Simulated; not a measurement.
This script for energies of removing a hydrogen of C2H6BFS, SMILES CBSCF with the program's Python interface holds a mistake.

The script, `run_bde.py`:
```python
import logging
import sys

import dft as az
from ase import Atoms

logging.basicConfig(stream=sys.stdout, format="[%(levelname)s] %(message)s")
log = logging.getLogger("calc")
log.setLevel(logging.INFO)


def energy_of(molecule, charge=0, unpaired=0):
    calc = (
        molecule.calculation()
        .basis(gaussian="def2-SVPD")
        .functional("pbe")
        .basis(500)
    )
    if charge:
        calc = calc.charge(charge)
    if unpaired:
        calc = calc.spin("collinear", total=unpaired)
    return calc.run(threads=1).report["free_energy_ev"]

def without(molecule, index):
    rest = az.Crystal.molecule()
    for i, site in enumerate(molecule.cartesian_sites):
        if i != index:
            rest = rest.atom(site.symbol, site.position_ang)
    return rest


def main() -> None:
    atoms = Atoms(["C", "B", "S", "C", "F", "H", "H", "H", "H", "H", "H"], positions=[
        [-1.5378, -0.4707, 0.7301],
        [-0.108, 0.0305, 1.0481],
        [1.3273, -0.8339, 0.2215],
        [1.4985, 0.3163, -1.1847],
        [2.462, -0.0744, -2.0334],
        [-1.7799, -0.2866, -0.3684],
        [-1.6878, -1.4896, 1.0014],
        [-2.2668, 0.2112, 1.2858],
        [0.0908, 0.932, 1.8539],
        [0.4741, 0.2646, -1.7265],
        [1.5929, 1.3436, -0.8073],
    ])
    c2h6bfs = az.Crystal.molecule_from_ase(atoms)

    whole = energy_of(c2h6bfs, 0)
    hydrogen = energy_of(az.Crystal.molecule().atom("H", (0, 0, 0)), 0, 1)
    log.info(f"E(molecule) = {whole:.5f} eV, E(H) = {hydrogen:.5f} eV")
    for index in [7, 8, 10]:
        radical = energy_of(without(c2h6bfs, index), 0, 1)
        log.info(f"H{index}: homolysis {(radical + hydrogen - whole):.3f} eV")
        anion = energy_of(without(c2h6bfs, index), -1)
        log.info(f"H{index}: loss of a proton {(anion - whole):.3f} eV")


if __name__ == "__main__":
    main()
```

```console
$ python run_bde.py
Traceback (most recent call last):
  File "run_bde.py", line 60, in <module>
    main()
    ~~~~^^
  File "run_bde.py", line 49, in main
    whole = energy_of(c2h6bfs, 0)
  File "run_bde.py", line 23, in energy_of
    return calc.run(threads=1).report["free_energy_ev"]
           ~~~~~~~~^^^^^^^^^^^
  ...
dft.RefusalError: invalid value for `basis.gaussian`: such a run doesn't read basis.ecutwfc; remove what it names
$ echo $?
1
```
(Library frames cut from the traceback.)

Why does it end like this?

The fault: a plane-wave cutoff beside a Gaussian basis. Mended:

The script, `run_bde.py`:
```python
import logging
import sys

import dft as az
from ase import Atoms

logging.basicConfig(stream=sys.stdout, format="[%(levelname)s] %(message)s")
log = logging.getLogger("calc")
log.setLevel(logging.INFO)


def energy_of(molecule, charge=0, unpaired=0):
    calc = (
        molecule.calculation()
        .basis(gaussian="def2-SVPD")
        .functional("pbe")
    )
    if charge:
        calc = calc.charge(charge)
    if unpaired:
        calc = calc.spin("collinear", total=unpaired)
    return calc.run(threads=1).report["free_energy_ev"]

def without(molecule, index):
    rest = az.Crystal.molecule()
    for i, site in enumerate(molecule.cartesian_sites):
        if i != index:
            rest = rest.atom(site.symbol, site.position_ang)
    return rest


def main() -> None:
    atoms = Atoms(["C", "B", "S", "C", "F", "H", "H", "H", "H", "H", "H"], positions=[
        [-1.5378, -0.4707, 0.7301],
        [-0.108, 0.0305, 1.0481],
        [1.3273, -0.8339, 0.2215],
        [1.4985, 0.3163, -1.1847],
        [2.462, -0.0744, -2.0334],
        [-1.7799, -0.2866, -0.3684],
        [-1.6878, -1.4896, 1.0014],
        [-2.2668, 0.2112, 1.2858],
        [0.0908, 0.932, 1.8539],
        [0.4741, 0.2646, -1.7265],
        [1.5929, 1.3436, -0.8073],
    ])
    c2h6bfs = az.Crystal.molecule_from_ase(atoms)

    whole = energy_of(c2h6bfs, 0)
    hydrogen = energy_of(az.Crystal.molecule().atom("H", (0, 0, 0)), 0, 1)
    log.info(f"E(molecule) = {whole:.5f} eV, E(H) = {hydrogen:.5f} eV")
    for index in [7, 8, 10]:
        radical = energy_of(without(c2h6bfs, index), 0, 1)
        log.info(f"H{index}: homolysis {(radical + hydrogen - whole):.3f} eV")
        anion = energy_of(without(c2h6bfs, index), -1)
        log.info(f"H{index}: loss of a proton {(anion - whole):.3f} eV")


if __name__ == "__main__":
    main()
```

After the fix:

```console
$ python run_bde.py
[INFO] E(molecule) = -16381.22439 eV, E(H) = -13.56840 eV
[INFO] H7: homolysis 4.682 eV
[INFO] H7: loss of a proton 17.497 eV
[INFO] H8: homolysis 4.357 eV
[INFO] H8: loss of a proton 17.592 eV
[INFO] H10: homolysis 4.210 eV
[INFO] H10: loss of a proton 17.092 eV
```

Notes:
- Total energies depend on the basis set; only differences at equal settings carry meaning.
- The geometry is a force-field or estimated start, not a minimum of this method, and the basis set is short of its limit. All parts are taken at fixed geometry, without zero-point energy.
- Wall time of the script: 65 s on 1 thread of Arm Neoverse V1 (shared host), peak memory 0.29 GiB.
